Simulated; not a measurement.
**NaI: a single-point run**

Aim: a sound single-point run of NaI. The structure is shown as the input types it. The cell is built on a prototype (zincblende) and needn't be the phase found in nature.

Program: an electronic-structure code. Level of theory: density functional or hybrid calculation with the settings of its input, plane waves (as first typed). These are calculated values, not measurements.

## Step 1: The system as given

Symmetry: F-43m, No. 216, cubic system. The conventional cell has a = 7.086 Å, b = 7.086 Å, c = 7.086 Å, α = 90.00°, β = 90.00°, γ = 90.00°. Na (site symmetry -43m) has 4 I at 3.07 Å as nearest neighbours. I (site symmetry -43m) has 4 Na at 3.07 Å as nearest neighbours.

The cell carries a charge of +0.1 e.

As a file:

```cif
data_structure
_symmetry_space_group_name_H-M 'P 1'
_symmetry_Int_Tables_number 1
_cell_length_a 5.0108
_cell_length_b 5.0108
_cell_length_c 5.0108
_cell_angle_alpha 60.000
_cell_angle_beta 60.000
_cell_angle_gamma 60.000
_cell_volume 88.96
loop_
_atom_site_label
_atom_site_type_symbol
_atom_site_fract_x
_atom_site_fract_y
_atom_site_fract_z
_atom_site_occupancy
Na1 Na 0.00000 0.00000 0.00000 1
I1 I 0.25000 0.25000 0.25000 1
```

## Step 2: Running it

File input.yaml:

```yaml
crystal:
  lattice:
    - [0.0, 3.543191681, 3.543191681]
    - [3.543191681, 0.0, 3.543191681]
    - [3.543191681, 3.543191681, 0.0]
  atoms:
    - { symbol: Na, position: [0.0, 0.0, 0.0] }
    - { symbol: I, position: [0.25, 0.25, 0.25] }
kpoints:
  mp_grid: { grid: [4, 4, 4] }
hamiltonian:
  xc: r2scan
scf:
  occupations: { method: fixed }
  n_extra_bands: 4
  max_iter: 84
output:
  forces: true
  stress: true
  eigenvalues: true
total_charge: 0.1
```

The run is started by

```bash
$ dft run input.yaml --threads 4 --pin off --max-ram 3686MiB --backend cpu --events-out ev --progress --plain --runs-dir out
```

What happens when this is run?

Nothing was computed: the input was turned down at the start. It says: «inconsistent input (total_charge, scf.occupations.method): 0.1 gives a fractional electron count (25.900) which fixed/explicit occupations and the σ = 0 step fill (a smearing width below the step floor) cannot realise ...»

The typed charge leaves an electron count that fixed occupations can't fill in whole bands.

Remedy: remove the charge, or use smearing if the charged cell is meant.

Run time: the run behind this (2 atoms in its input) lasted 0.16 s of wall time on 4 threads of Arm Neoverse N1. The host was shared, so the time is rough. The program was a development build.
